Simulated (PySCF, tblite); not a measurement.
# CH₃NSi: metal-cation adducts

Aim: compute the metal-cation adducts of CH₃NSi (`N#C[SiH3]`).

Computed with tblite 0.8.0 and PySCF 2.14.0 and routines of our own; the level stands in each step. Atoms count from 0.

## Step 1: The starting structure

6 atoms, charge 0, multiplicity 1; geometry from: start built from the parent or by distance geometry.

## Step 2: Geometry optimisation with GFN2-xTB

Job settings and geometry (Å):

```
{"job": {"kind": "relax", "xc": "GFN2-xTB", "basis": "xTB"}, "charge": 0, "multiplicity": 1}
N      2.441100     0.014600     0.002700
C      1.262300     0.017500    -0.014400
Si    -0.538400    -0.033000     0.009700
H     -1.021100    -0.980600    -0.998800
H     -1.069600     1.300900    -0.370500
H     -1.068100    -0.315500     1.328100
```

On the command line:

```bash
OMP_NUM_THREADS=1 python redox_run.py task.json out
```

This one command runs all jobs of the session in turn.

The log of the run:

```text
step      E/eV     max force
  0    -224.75586    5.233
  1    -224.17102   17.281
  2    -224.88548    1.063
  3    -224.89412    0.304
  4    -224.89964    0.436
  5    -224.90370    0.637
  6    -224.90910    0.544
  7    -224.91179    0.245
  8    -224.91366    0.194
  9    -224.91469    0.198
 10    -224.91524    0.119
 11    -224.91539    0.039
 12    -224.91544    0.037
 13    -224.91550    0.057
 14    -224.91557    0.053
 15    -224.91561    0.023
 16    -224.91562    0.009
```

Step by step: (the energy doesn't fall at every step)

```csv
step,energy from step 0 (eV),largest force (eV/Å)
0,0.0000,5.2333
1,0.5848,17.2805
2,-0.1296,1.0633
3,-0.1383,0.3042
4,-0.1438,0.4355
5,-0.1478,0.6365
6,-0.1532,0.5441
7,-0.1559,0.2446
8,-0.1578,0.1941
9,-0.1588,0.1981
10,-0.1594,0.1193
11,-0.1595,0.0388
12,-0.1596,0.0369
13,-0.1596,0.0569
14,-0.1597,0.0535
15,-0.1597,0.0232
16,-0.1598,0.0095
```

Distances of close pairs at the start and the end, largest changes first:

| bond | before (Å) | after (Å) | change (Å) |
| --- | --- | --- | --- |
| C1–Si2 | 1.802 | 1.867 | +0.065 |
| N0–C1 | 1.179 | 1.145 | -0.033 |
| Si2–H4 | 1.485 | 1.461 | -0.024 |
| Si2–H5 | 1.449 | 1.462 | +0.013 |
| Si2–H3 | 1.466 | 1.462 | -0.004 |

The next job starts from the end point, and lists it.

## Step 3: Harmonic vibrations with GFN2-xTB

Job settings and geometry (Å):

```
{"job": {"kind": "ir", "xc": "GFN2-xTB", "basis": "xTB"}, "charge": 0, "multiplicity": 1}
N      2.403860     0.018043     0.000754
C      1.258402     0.013183    -0.000372
Si    -0.608147    -0.003800    -0.008474
H     -0.994976    -1.011858    -0.993584
H     -1.029098     1.342741    -0.389746
H     -1.023796    -0.354328     1.348272
```

The log of the run:

```text
mode    cm-1     km/mol
  1     265.2      5.75
  2     265.6      5.68
  3     544.8     67.36
  4     547.4     68.81
  5     628.8      3.81
  6     763.6    174.13
  7     766.2    172.37
  8     779.5    384.83
  9    2293.1    329.84
 10    2293.6    295.41
 11    2295.5    165.71
 12    2358.1     22.35
ZPE 82.551  H(298)-E 96.990  G(298)-E 17.254 kJ/mol  S 267.44 J/(mol K)
```

Which atoms move in the most intense modes:

| cm⁻¹ | km/mol | atoms |
| --- | --- | --- |
| 545 | 67.4 | H5 37 %, H4 35 %, C1 17 % |
| 547 | 68.8 | H3 46 %, C1 17 %, H4 14 %, H5 13 % |
| 764 | 174.1 | H3 59 %, H5 21 %, H4 16 % |
| 766 | 172.4 | H4 47 %, H5 43 % |
| 780 | 384.8 | H4 28 %, H5 28 %, H3 28 %, Si2 15 % |
| 2293 | 329.8 | H5 89 % |
| 2294 | 295.4 | H3 93 % |
| 2296 | 165.7 | H4 88 % |

## Step 4: Geometry optimisation at PBE0-D3(BJ)/def2-SVP

The job, as its differences from that of step 3:

```diff
@@ -1,2 +1,2 @@
-{"job": {"kind": "ir", "xc": "GFN2-xTB", "basis": "xTB"}, "charge": 0, "multiplicity": 1}
+{"job": {"xc": "PBE0", "basis": "def2-SVP", "d3": "d3bj", "grid": 1, "kind": "geom"}, "charge": 0, "multiplicity": 1}
 N      2.403860     0.018043     0.000754
```

The log of the run:

```text
step   0  E = -383.73030980  max force = 0.037398
step   1  E = -383.73169267  max force = 0.001193
step   2  E = -383.73169990  max force = 0.000245
optimisation converged
```

Wall time 3.3 s (1 thread of Arm Neoverse V1, shared host).

The steps of the relaxation:

```
step  energy from step 0 (eV)  largest force component (eV/Å)
   0                   0.0000                          1.9231
   1                  -0.0376                          0.0613
   2                  -0.0378                          0.0126
```

Close pairs (by a distance rule), those that changed most:

```csv
bond,before (Å),after (Å),change (Å)
Si2–H4,1.461,1.487,+0.026
Si2–H3,1.462,1.487,+0.026
Si2–H5,1.462,1.487,+0.026
N0–C1,1.145,1.160,+0.014
C1–Si2,1.867,1.858,-0.009
```

The end geometry stands in the next job.

```
                         at the end point                 value
  point group (found at 0.08 Å tolerance)                   C3v
rotational constants (GHz, main isotopes)  83.244, 4.928, 4.928
                        dipole moment (D)                  3.35
```

## Step 5: Harmonic vibrations (CH3NSi): PBE0-D3(BJ)/def2-SVP

Job settings and geometry (Å):

```
{"job": {"xc": "PBE0", "basis": "def2-SVP", "d3": "d3bj", "grid": 2, "kind": "hessian"}, "charge": 0, "multiplicity": 1}
N      2.431971     0.017456     0.000726
C      1.272460     0.010038    -0.002719
Si    -0.585576    -0.003109    -0.008799
H     -1.025162    -1.019239    -1.001808
H     -1.045714     1.358072    -0.392435
H     -1.039963    -0.358430     1.361936
```

The log of the run:

```text
coarse grid: 5632 points
cycle   1  E = -383.6553542112  dE =  4.551e-02  |g| = 3.256e-01  |ddm| = 2.465e+00
cycle   2  E = -383.5455360295  dE =  1.098e-01  |g| = 7.607e-01  |ddm| = 7.445e-01
cycle   3  E = -383.6844676369  dE = -1.389e-01  |g| = 4.926e-02  |ddm| = 4.982e-01
cycle   4  E = -383.6851125849  dE = -6.449e-04  |g| = 1.745e-02  |ddm| = 7.260e-02
cycle   5  E = -383.6851917778  dE = -7.919e-05  |g| = 1.360e-03  |ddm| = 1.769e-02
cycle   6  E = -383.6851923133  dE = -5.354e-07  |g| = 2.715e-04  |ddm| = 2.274e-03
final grid: 50248 points
cycle   7  E = -383.7316931995  dE = -3.642e-06  |g| = 2.293e-03  |ddm| = 8.472e-03
cycle   8  E = -383.7316923289  dE =  8.706e-07  |g| = 3.108e-03  |ddm| = 4.669e-03
cycle   9  E = -383.7316943433  dE = -2.014e-06  |g| = 1.279e-03  |ddm| = 2.679e-03
cycle  10  E = -383.7316947238  dE = -3.805e-07  |g| = 3.888e-05  |ddm| = 8.546e-04
cycle  11  E = -383.7316947242  dE = -4.388e-10  |g| = 1.003e-05  |ddm| = 5.773e-05
cycle  12  E = -383.7316947243  dE = -2.871e-11  |g| = 1.975e-06  |ddm| = 1.957e-05
converged SCF energy = -383.7316947243

mode    cm-1
  1     266.9
  2     267.0
  3     608.1
  4     679.8
  5     680.0
  6     912.9
  7     934.4
  8     934.4
  9    2267.2
 10    2280.0
 11    2280.2
 12    2359.9
ZPE 86.555  H(298)-E 100.332  G(298)-E 21.500 kJ/mol  S 264.40 J/(mol K)
```

It took 27 s on 1 thread of Arm Neoverse V1, shared host; peak memory 0.84 GiB.

Zero-point energy 86.56 kJ/mol (xTB gave 82.55).

## Step 6: Single point (CH₃NSi): wB97X-D3(BJ)/def2-TZVP

Geometry: PBE0-D3(BJ)/def2-SVP.

Job settings and geometry (Å):

```
{"job": {"kind": "sp", "xc": "wB97X", "basis": "def2-TZVP", "d3": "d3bj", "grid": 2}, "charge": 0, "multiplicity": 1}
N      2.431971     0.017456     0.000726
C      1.272460     0.010038    -0.002719
Si    -0.585576    -0.003109    -0.008799
H     -1.025162    -1.019239    -1.001808
H     -1.045714     1.358072    -0.392435
H     -1.039963    -0.358430     1.361936
```

The log of the run:

```text
coarse grid: 5632 points
cycle   1  E = -384.1868527235  dE =  1.384e-03  |g| = 4.317e-01  |ddm| = 1.888e+00
cycle   2  E = -384.1523373778  dE =  3.452e-02  |g| = 6.562e-01  |ddm| = 5.398e-01
cycle   3  E = -384.2410410219  dE = -8.870e-02  |g| = 3.758e-02  |ddm| = 2.990e-01
cycle   4  E = -384.2415249581  dE = -4.839e-04  |g| = 1.803e-02  |ddm| = 5.305e-02
cycle   5  E = -384.2415980246  dE = -7.307e-05  |g| = 2.642e-03  |ddm| = 1.480e-02
cycle   6  E = -384.2416021579  dE = -4.133e-06  |g| = 5.920e-04  |ddm| = 4.626e-03
final grid: 50248 points
cycle   7  E = -384.2360685252  dE = -1.199e-05  |g| = 1.177e-03  |ddm| = 1.522e-02
cycle   8  E = -384.2360687734  dE = -2.482e-07  |g| = 6.567e-04  |ddm| = 1.253e-03
cycle   9  E = -384.2360688216  dE = -4.817e-08  |g| = 4.554e-04  |ddm| = 4.978e-04
cycle  10  E = -384.2360688667  dE = -4.515e-08  |g| = 9.179e-05  |ddm| = 2.546e-04
cycle  11  E = -384.2360688691  dE = -2.401e-09  |g| = 1.556e-05  |ddm| = 9.094e-05
converged SCF energy = -384.2360688691
```

Wall time 3.8 s (1 thread of Arm Neoverse V1, shared host).

## Step 7: Relaxing the molecule with GFN2-xTB

This step treats CH₃AgNSi+, `N#C[SiH3].[Ag+]`.

Job settings and geometry (Å):

```
{"job": {"kind": "relax", "xc": "GFN2-xTB", "basis": "xTB"}, "charge": 1, "multiplicity": 1}
N      2.448200     0.011300    -0.004600
C      1.261700     0.018700    -0.025700
Si    -0.568100    -0.010700    -0.005600
H     -1.027700    -1.004600    -1.022400
H     -1.048900     1.354200    -0.381100
H     -1.051000    -0.360200     1.353200
Ag     4.689000     0.246200     0.032200
```

The log of the run:

```text
step      E/eV     max force
  0    -319.70087    5.453
  1    -319.26129   15.626
  2    -319.90854    1.134
  3    -319.93089    0.535
  4    -319.95129    0.428
  5    -319.96074    0.480
  6    -319.97549    0.458
  7    -319.98510    0.371
  8    -319.99480    0.376
  9    -319.99963    0.262
 10    -320.00256    0.196
 11    -320.00513    0.153
 12    -320.00578    0.070
 13    -320.00607    0.053
 14    -320.00637    0.051
 15    -320.00659    0.048
 16    -320.00667    0.024
 17    -320.00670    0.015
 18    -320.00672    0.025
 19    -320.00677    0.044
 20    -320.00685    0.057
 21    -320.00694    0.047
 22    -320.00700    0.025
 23    -320.00704    0.021
 24    -320.00709    0.041
 25    -320.00717    0.062
 26    -320.00727    0.062
 27    -320.00734    0.033
 28    -320.00736    0.012
 29    -320.00737    0.014
 30    -320.00739    0.025
 31    -320.00742    0.041
 32    -320.00749    0.052
 33    -320.00756    0.044
 34    -320.00760    0.020
 35    -320.00761    0.006
```

The steps of the relaxation: (not every step is listed) (the energy doesn't fall at every step)

```
step  energy from step 0 (eV)  largest force (eV/Å)
   0                   0.0000                5.4529
   1                   0.4396               15.6264
   2                  -0.2077                1.1340
   3                  -0.2300                0.5346
   4                  -0.2504                0.4279
   5                  -0.2599                0.4797
   6                  -0.2746                0.4583
   7                  -0.2842                0.3713
   8                  -0.2939                0.3762
  10                  -0.3017                0.1963
  12                  -0.3049                0.0702
  14                  -0.3055                0.0508
  16                  -0.3058                0.0236
  18                  -0.3058                0.0246
  20                  -0.3060                0.0570
  22                  -0.3061                0.0249
  24                  -0.3062                0.0414
  26                  -0.3064                0.0623
  28                  -0.3065                0.0116
  30                  -0.3065                0.0249
  31                  -0.3066                0.0412
  32                  -0.3066                0.0520
  33                  -0.3067                0.0440
  34                  -0.3067                0.0200
  35                  -0.3067                0.0058
```

Close pairs (by a distance rule), those that changed most:

```csv
bond,before (Å),after (Å),change (Å)
N0–Ag6,2.253,2.109,-0.145
C1–Si2,1.830,1.928,+0.097
Si2–H4,1.495,1.457,-0.038
Si2–H3,1.494,1.457,-0.037
N0–C1,1.187,1.150,-0.037
Si2–H5,1.484,1.457,-0.026
```

The next job starts from the end point, and lists it.

## Step 8: Infrared spectrum with GFN2-xTB

Job settings and geometry (Å):

```
{"job": {"kind": "ir", "xc": "GFN2-xTB", "basis": "xTB"}, "charge": 1, "multiplicity": 1}
N      2.415098     0.093234     0.004020
C      1.265854     0.054150    -0.003732
Si    -0.660727    -0.007635    -0.016605
H     -0.908661    -1.026560    -1.028674
H     -0.987240     1.362511    -0.390224
H     -0.943751    -0.381096     1.363386
Ag     4.522703     0.160324     0.017826
```

The log of the run:

```text
mode    cm-1     km/mol
  1      76.8     12.08
  2      77.4     12.13
  3     188.4      0.04
  4     229.8      9.22
  5     230.2      9.05
  6     518.5     65.28
  7     525.9     50.15
  8     526.8     50.65
  9     715.3    143.59
 10     717.3    142.93
 11     743.0    305.16
 12    2294.3     43.09
 13    2341.1     21.17
 14    2345.0    181.46
 15    2345.6    173.04
ZPE 82.994  H(298)-E 103.672  G(298)-E 2.859 kJ/mol  S 338.13 J/(mol K)
```

Which atoms move in the most intense modes:

| cm⁻¹ | km/mol | atoms |
| --- | --- | --- |
| 518 | 65.3 | N0 37 %, Si2 33 %, C1 27 % |
| 526 | 50.1 | H4 48 %, H3 17 %, C1 17 % |
| 527 | 50.6 | H5 41 %, H3 33 %, C1 16 % |
| 715 | 143.6 | H3 50 %, H5 42 % |
| 717 | 142.9 | H4 60 %, H5 22 %, H3 14 % |
| 743 | 305.2 | H4 31 %, H5 31 %, H3 31 % |
| 2345 | 181.5 | H5 52 %, H3 43 % |
| 2346 | 173.0 | H4 81 % |

## Step 9: Relaxing the molecule at PBE0-D3(BJ)/def2-SVP

This step treats CH₃AgNSi+, `N#C[SiH3].[Ag+]`.

The job, as its differences from that of step 8:

```diff
@@ -1,2 +1,2 @@
-{"job": {"kind": "ir", "xc": "GFN2-xTB", "basis": "xTB"}, "charge": 1, "multiplicity": 1}
+{"job": {"xc": "PBE0", "basis": "def2-SVP", "d3": "d3bj", "grid": 1, "kind": "geom"}, "charge": 1, "multiplicity": 1}
 N      2.415098     0.093234     0.004020
```

The log of the run:

```text
step   0  E = -530.45523413  max force = 0.018690
step   1  E = -530.45664684  max force = 0.002194
step   2  E = -530.45665807  max force = 0.000163
optimisation converged
```

Run time: 9.7 s. Hardware: 1 thread of Arm Neoverse V1, shared host.

Along the way:

```
step  energy from step 0 (eV)  largest force component (eV/Å)
   0                   0.0000                          0.9611
   1                  -0.0384                          0.1128
   2                  -0.0387                          0.0084
```

Close pairs (by a distance rule), those that changed most:

```
  bond  before (Å)  after (Å)  change (Å)
Si2–H4       1.457      1.482      +0.025
Si2–H3       1.457      1.482      +0.025
Si2–H5       1.457      1.482      +0.025
C1–Si2       1.928      1.908      -0.019
N0–Ag6       2.109      2.122      +0.013
 N0–C1       1.150      1.156      +0.006
```

The end geometry stands in the next job.

```
                         at the end point                 value
  point group (found at 0.08 Å tolerance)                   C3v
rotational constants (GHz, main isotopes)  80.777, 0.707, 0.707
```

## Step 10: Harmonic vibrations (CH3AgNSi+): PBE0-D3(BJ)/def2-SVP

Job settings and geometry (Å):

```
{"job": {"xc": "PBE0", "basis": "def2-SVP", "d3": "d3bj", "grid": 2, "kind": "hessian"}, "charge": 1, "multiplicity": 1}
N      2.435847     0.103305     0.006877
C      1.280870     0.059804    -0.002742
Si    -0.625979    -0.011269    -0.018412
H     -0.937042    -1.042788    -1.036035
H     -1.030049     1.363310    -0.397250
H     -0.979506    -0.393020     1.369229
Ag     4.556656     0.175838     0.023022
```

The log of the run:

```text
coarse grid: 32336 points
cycle   1  E = -527.7422173889  dE = -9.423e+00  |g| = 2.167e+00  |ddm| = 5.680e+00
cycle   2  E = -469.5501195206  dE =  5.819e+01  |g| = 8.399e+00  |ddm| = 1.779e+01
cycle   3  E = -530.3344373634  dE = -6.078e+01  |g| = 6.683e-01  |ddm| = 1.668e+01
cycle   4  E = -530.4078159801  dE = -7.338e-02  |g| = 4.201e-01  |ddm| = 7.348e-01
cycle   5  E = -530.4480838289  dE = -4.027e-02  |g| = 1.720e-01  |ddm| = 4.452e-01
cycle   6  E = -530.4551511751  dE = -7.067e-03  |g| = 7.641e-02  |ddm| = 1.754e-01
cycle   7  E = -530.4566043287  dE = -1.453e-03  |g| = 1.390e-02  |ddm| = 8.665e-02
cycle   8  E = -530.4566515687  dE = -4.724e-05  |g| = 4.533e-03  |ddm| = 1.648e-02
cycle   9  E = -530.4566580044  dE = -6.436e-06  |g| = 4.513e-04  |ddm| = 5.046e-03
final grid: 64688 points
cycle  10  E = -530.4566463414  dE = -2.635e-08  |g| = 3.841e-04  |ddm| = 1.152e-03
cycle  11  E = -530.4566463328  dE =  8.667e-09  |g| = 4.356e-04  |ddm| = 8.313e-04
cycle  12  E = -530.4566463821  dE = -4.935e-08  |g| = 1.269e-04  |ddm| = 4.548e-04
cycle  13  E = -530.4566463855  dE = -3.403e-09  |g| = 2.008e-05  |ddm| = 8.658e-05
cycle  14  E = -530.4566463856  dE = -9.436e-11  |g| = 2.778e-06  |ddm| = 1.681e-05
converged SCF energy = -530.4566463856

mode    cm-1
  1      82.9
  2      83.0
  3     214.2
  4     304.4
  5     304.4
  6     583.4
  7     666.6
  8     666.7
  9     881.6
 10     914.1
 11     914.3
 12    2286.5
 13    2316.1
 14    2316.2
 15    2380.4
ZPE 89.211  H(298)-E 108.283  G(298)-E 10.366 kJ/mol  S 328.42 J/(mol K)
```

Run time: 2.5 min. Hardware: 1 thread of Arm Neoverse V1, shared host; peak memory 1.3 GiB.

Zero-point energy 89.21 kJ/mol (xTB gave 82.99).

## Step 11: Single point (CH3AgNSi+): wB97X-D3(BJ)/def2-TZVP

Geometry: PBE0-D3(BJ)/def2-SVP.

The job, as its differences from that of step 10:

```diff
@@ -1,2 +1,2 @@
-{"job": {"xc": "PBE0", "basis": "def2-SVP", "d3": "d3bj", "grid": 2, "kind": "hessian"}, "charge": 1, "multiplicity": 1}
+{"job": {"kind": "sp", "xc": "wB97X", "basis": "def2-TZVP", "d3": "d3bj", "grid": 2}, "charge": 1, "multiplicity": 1}
 N      2.435847     0.103305     0.006877
```

The log of the run:

```text
coarse grid: 32336 points
cycle   1  E = -527.8163664628  dE = -7.475e+00  |g| = 3.382e+00  |ddm| = 8.231e+00
cycle   2  E = -474.0318123560  dE =  5.378e+01  |g| = 9.556e+00  |ddm| = 1.141e+01
cycle   3  E = -529.3987791057  dE = -5.537e+01  |g| = 1.172e+00  |ddm| = 9.919e+00
cycle   4  E = -517.2039851447  dE =  1.219e+01  |g| = 6.147e+00  |ddm| = 7.011e+00
cycle   5  E = -530.7060087085  dE = -1.350e+01  |g| = 1.059e+00  |ddm| = 5.099e+00
cycle   6  E = -530.9306680655  dE = -2.247e-01  |g| = 5.947e-01  |ddm| = 6.221e-01
cycle   7  E = -531.0064538396  dE = -7.579e-02  |g| = 3.170e-01  |ddm| = 3.232e-01
cycle   8  E = -531.0414734865  dE = -3.502e-02  |g| = 1.195e-01  |ddm| = 2.466e-01
cycle   9  E = -531.0468914217  dE = -5.418e-03  |g| = 4.277e-02  |ddm| = 1.091e-01
cycle  10  E = -531.0477329789  dE = -8.416e-04  |g| = 7.758e-03  |ddm| = 5.508e-02
cycle  11  E = -531.0477508891  dE = -1.791e-05  |g| = 1.637e-03  |ddm| = 7.450e-03
cycle  12  E = -531.0477522647  dE = -1.376e-06  |g| = 3.514e-04  |ddm| = 2.767e-03
final grid: 64688 points
cycle  13  E = -531.0477405017  dE = -4.780e-08  |g| = 1.787e-04  |ddm| = 5.455e-04
cycle  14  E = -531.0477405086  dE = -6.924e-09  |g| = 1.466e-04  |ddm| = 2.108e-04
cycle  15  E = -531.0477405118  dE = -3.163e-09  |g| = 2.629e-05  |ddm| = 8.194e-05
converged SCF energy = -531.0477405118
```

Run time: 12 s. Hardware: 1 thread of Arm Neoverse V1, shared host; peak memory 0.59 GiB.

## Step 12: Relaxing the molecule with GFN2-xTB

This step treats CH₃KNSi+, `N#C[SiH3].[K+]`.

Job settings and geometry (Å):

```
{"job": {"kind": "relax", "xc": "GFN2-xTB", "basis": "xTB"}, "charge": 1, "multiplicity": 1}
N      2.448200     0.011300    -0.004600
C      1.261700     0.018700    -0.025700
Si    -0.568100    -0.010700    -0.005600
H     -1.027700    -1.004600    -1.022400
H     -1.048900     1.354200    -0.381100
H     -1.051000    -0.360200     1.353200
K      5.295000     0.306000     0.043700
```

The log of the run:

```text
step      E/eV     max force
  0    -220.99495    5.802
  1    -220.29680   19.363
  2    -221.17847    1.458
  3    -221.19547    0.423
  4    -221.20356    0.356
  5    -221.20798    0.497
  6    -221.22218    0.544
  7    -221.23699    0.629
  8    -221.25047    0.546
  9    -221.25896    0.309
 10    -221.26479    0.301
 11    -221.26996    0.284
 12    -221.28218    0.501
 13    -221.29343    0.466
 14    -221.29799    0.247
 15    -221.29931    0.082
 16    -221.29963    0.067
 17    -221.29992    0.063
 18    -221.30014    0.056
 19    -221.30026    0.033
 20    -221.30035    0.032
 21    -221.30043    0.031
 22    -221.30047    0.023
 23    -221.30048    0.013
 24    -221.30050    0.014
 25    -221.30052    0.031
 26    -221.30059    0.053
 27    -221.30069    0.072
 28    -221.30079    0.061
 29    -221.30084    0.027
 30    -221.30086    0.013
 31    -221.30086    0.017
 32    -221.30088    0.028
 33    -221.30091    0.045
 34    -221.30099    0.061
 35    -221.30108    0.057
 36    -221.30114    0.031
 37    -221.30116    0.010
```

The steps of the relaxation: (not every step is listed) (the energy doesn't fall at every step)

```csv
step,energy from step 0 (eV),largest force (eV/Å)
0,0.0000,5.8023
1,0.6981,19.3634
2,-0.1835,1.4580
3,-0.2005,0.4233
4,-0.2086,0.3562
5,-0.2130,0.4967
6,-0.2272,0.5441
7,-0.2420,0.6295
8,-0.2555,0.5460
10,-0.2698,0.3008
12,-0.2872,0.5015
14,-0.3030,0.2475
16,-0.3047,0.0673
18,-0.3052,0.0556
20,-0.3054,0.0320
22,-0.3055,0.0234
24,-0.3056,0.0140
26,-0.3056,0.0535
28,-0.3058,0.0615
30,-0.3059,0.0132
32,-0.3059,0.0282
33,-0.3060,0.0454
34,-0.3060,0.0605
35,-0.3061,0.0572
36,-0.3062,0.0312
37,-0.3062,0.0097
```

Distances of close pairs at the start and the end, largest changes first:

| bond | before (Å) | after (Å) | change (Å) |
| --- | --- | --- | --- |
| N0–K6 | 2.862 | 2.454 | -0.409 |
| C1–Si2 | 1.830 | 1.907 | +0.077 |
| N0–C1 | 1.187 | 1.145 | -0.041 |
| Si2–H4 | 1.495 | 1.457 | -0.038 |
| Si2–H3 | 1.494 | 1.457 | -0.037 |
| Si2–H5 | 1.484 | 1.457 | -0.026 |

The final coordinates are the input of the step that follows.

## Step 13: Infrared spectrum with GFN2-xTB

Job settings and geometry (Å):

```
{"job": {"kind": "ir", "xc": "GFN2-xTB", "basis": "xTB"}, "charge": 1, "multiplicity": 1}
N      2.452681     0.108716     0.007213
C      1.308345     0.064832    -0.003131
Si    -0.597517    -0.005299    -0.016129
H     -0.874491    -1.023886    -1.020923
H     -0.967820     1.354013    -0.389481
H     -0.916783    -0.384022     1.354573
K      4.904806     0.200419     0.025292
```

The log of the run:

```text
mode    cm-1     km/mol
  1      69.2     17.78
  2      69.5     17.86
  3     135.0      9.54
  4     245.2      8.40
  5     245.5      8.33
  6     535.6     56.22
  7     536.3     56.58
  8     546.0     51.10
  9     731.3    153.19
 10     732.2    153.32
 11     755.7    367.74
 12    2332.6      8.61
 13    2339.3    244.53
 14    2339.9    242.90
 15    2348.7     27.08
ZPE 83.511  H(298)-E 104.269  G(298)-E 5.737 kJ/mol  S 330.48 J/(mol K)
```

Which atoms move in the most intense modes:

```csv
cm⁻¹,km/mol,atoms
536,56.2,"H5 48 %, C1 17 %, H3 14 %, H4 13 %"
536,56.6,"H4 37 %, H3 36 %, C1 17 %"
546,51.1,"Si2 39 %, N0 34 %, C1 23 %"
731,153.2,"H4 59 %, H3 23 %, H5 14 %"
732,153.3,"H5 50 %, H3 41 %"
756,367.7,"H3 30 %, H5 30 %, H4 30 %"
2339,244.5,"H5 56 %, H4 39 %"
2340,242.9,"H3 68 %, H4 21 %"
```

(Continued in part 2 of 3.)
